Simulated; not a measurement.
# BaBi2O6: a trial structure relaxed, part 3 of 3

The task: take a trial cell of BaBi2O6 to zero force and stress.

DFT PBE, scalar-relativistic, plane waves, PAW. The steps go on from the part before.

## (4) Final relaxation

The end of the coarse run is made exact in the group found at a tolerance of 0.06 Å and reduced to its primitive cell.

The input, input.yaml:

```yaml
crystal:
  lattice:
    - [0.0, 4.2528094441, 4.2528094441]
    - [4.2528094441, 0.0, 4.2528094441]
    - [4.2528094441, 4.2528094441, 0.0]
  atoms:
    - { symbol: Ba, position: [0.0, 0.0, 0.0] }
    - { symbol: Bi, position: [0.75, 0.75, 0.75] }
    - { symbol: Bi, position: [0.25, 0.25, 0.25] }
    - { symbol: O, position: [0.5, 0.0, 0.0] }
    - { symbol: O, position: [0.0, 0.5, 0.5] }
    - { symbol: O, position: [0.0, 0.5, 0.0] }
    - { symbol: O, position: [0.5, 0.0, 0.5] }
    - { symbol: O, position: [0.0, 0.0, 0.5] }
    - { symbol: O, position: [0.5, 0.5, 0.0] }
basis:
  ecutwfc: 420
kpoints:
  mp_grid: { grid: [8, 8, 8] }
hamiltonian:
  xc: pbe
scf:
  occupations: { method: gaussian, width: 0.1 }
output:
  forces: true
  stress: true
  eigenvalues: true
relax:
  adjacent_minimum: "off"
  f_tol: 0.01
  max_steps: 80
  cell: { stress_tol: 0.05 }
```

On the command line:

```sh
dft run input.yaml --threads 1 --pin off --max-ram 2048MiB --backend cpu --events-out ev --progress --plain --runs-dir out
```

Output (excerpt; [...] marks lines left out):

```text
Warning: RAYON_NUM_THREADS=1 ignored (pool sized by the plan → 1); use --threads N
[...]
Pseudopotentials: kind: paw
Pseudopotential: Ba, paw, valence charge 10, recommended cutoff 420 eV (normal), Ba.paw
Pseudopotential: Bi, paw, valence charge 15, recommended cutoff 420 eV (normal), Bi.paw
Pseudopotential: O, paw, valence charge 6, recommended cutoff 420 eV (normal), O.paw
Functional definition: PBE
[...]
Crystal: 9 atoms, lattice volume = 153.836 Å³
[...]
    - [0.0, 4.2528094441, 4.2528094441]
    - [4.2528094441, 0.0, 4.2528094441]
    - [4.2528094441, 4.2528094441, 0.0]
  atoms:
    - { symbol: Ba, position: [0.0, 0.0, 0.0] }
    - { symbol: Bi, position: [0.75, 0.75, 0.75] }
    - { symbol: Bi, position: [0.25, 0.25, 0.25] }
    - { symbol: O, position: [0.5, 0.0, 0.0] }
    - { symbol: O, position: [0.0, 0.5, 0.5] }
    - { symbol: O, position: [0.0, 0.5, 0.0] }
    - { symbol: O, position: [0.5, 0.0, 0.5] }
    - { symbol: O, position: [0.0, 0.0, 0.5] }
    - { symbol: O, position: [0.5, 0.5, 0.0] }
```

Wall time 49 s (1 thread of Arm Neoverse N1, shared host); peak memory 0.59 GiB.

The steps of the relaxation:

| step | energy from step 1 (eV/cell) | largest force component (eV/Å) | pressure (GPa) | volume (Å³) |
| --- | --- | --- | --- | --- |
| 1 | 0.0000 | 0.0000 | 0.02 | 153.84 |
| 2 | 0.0000 | 0.0000 | 0.02 | 153.84 |

Step 1 is the start. Step 2 repeats the geometry before it on a plane-wave basis chosen anew for that cell, so its energy need not be comparable with the rows above.

Lengths and angles in the start's conventional setting:

|  | before | after | change |
| --- | --- | --- | --- |
| a (Å) | 8.506 | 8.506 | 0.0 % |
| b (Å) | 8.506 | 8.506 | 0.0 % |
| c (Å) | 8.506 | 8.506 | 0.0 % |
| volume (Å³/atom) | 17.09 | 17.09 | 0.0 % |
| shortest distance (Å) | 2.126 | 2.126 | 0.0 % |
| space group (0.01 Å) | Fm-3m | Fm-3m | same |

The run keeps the 48 symmetry operations of the start, so it could not have lowered the symmetry.

## (5) Variant: xc_grid 3

Changes to input.yaml since step 4:

```diff
@@ -17,2 +17,3 @@
   ecutwfc: 420
+  xc_grid: 3
 kpoints:
@@ -25,8 +26,3 @@
   forces: true
+  eigenvalues: true
   stress: true
-  eigenvalues: true
-relax:
-  adjacent_minimum: "off"
-  f_tol: 0.01
-  max_steps: 80
-  cell: { stress_tol: 0.05 }
```

On the command line:

```sh
dft run input.yaml --threads 1 --pin off --max-ram 2048MiB --backend cpu --events-out ev --progress --plain --runs-dir out
```

Output (excerpt; [...] marks lines left out):

```text
Warning: RAYON_NUM_THREADS=1 ignored (pool sized by the plan → 1); use --threads N
[...]
[... 5 set-up lines as earlier in the session ...]
[...]
Crystal: 9 atoms, lattice volume = 153.836 Å³
[...]
  atom   5  O      0.00000000    -0.00000000    -0.00000000
  atom   6  O      0.00000000    -0.00000000    -0.00000000
  atom   7  O      0.00000000    -0.00000000     0.00000000
  atom   8  O      0.00000000    -0.00000000     0.00000000
[...]
--- Stress (GPa, compression-positive) ---
        0.018813       0.000000      -0.000000
        0.000000       0.018813       0.000000
       -0.000000       0.000000       0.018813
  P = ⅓ Tr σ = 0.0188 GPa (0.188 kbar)
--- Band table (eV; the first three rows and the last of 29) ---
[...]
```

It took 24 s on 1 thread of Arm Neoverse N1, shared host; peak memory 0.65 GiB.

| run | ending | energy change | pressure (GPa) | gap (eV) | force (eV/Å) | cycles | time |
| --- | --- | --- | --- | --- | --- | --- | --- |
| step 4 | converged | 0 | 0.0 | 0.00 | 0.00 | - | 49 s |
| variant | converged | 0.0 meV/atom | 0.0 | 0.00 | 0.00 | 6 | 24 s |

Changing the numerical grids leaves the energy as it was (0.0 meV/atom).

## (6) Results

This closing draws on all 3 parts. Changes of volume or cell count from the first structure of part 1.

```
                                                              quantity                                                                      value
                                symmetry at the end (tolerance 0.05 Å)                                                space group Fm-3m (No. 225)
                                                     conventional cell  a = 8.506 Å, b = 8.506 Å, c = 8.506 Å, α = 90.00°, β = 90.00°, γ = 90.00°
                                                                volume                                                              17.09 Å³/atom
energy over the elements (uncorrected; H, N, O, F and Cl as molecules)                                                              -1.14 eV/atom
                                                       gap on the mesh                                                               none (metal)
```

What this shows: The space group Fm-3m (No. 225) is kept, and the volume per atom shrinks by 17.4 % from the first guess. It lies below the elements, which doesn't yet make it stable: competing phases were not computed in this session. No finished test with a distortion of lower symmetry is shown, so the end may be a saddle point. Spin-orbit coupling is left out for Bi.
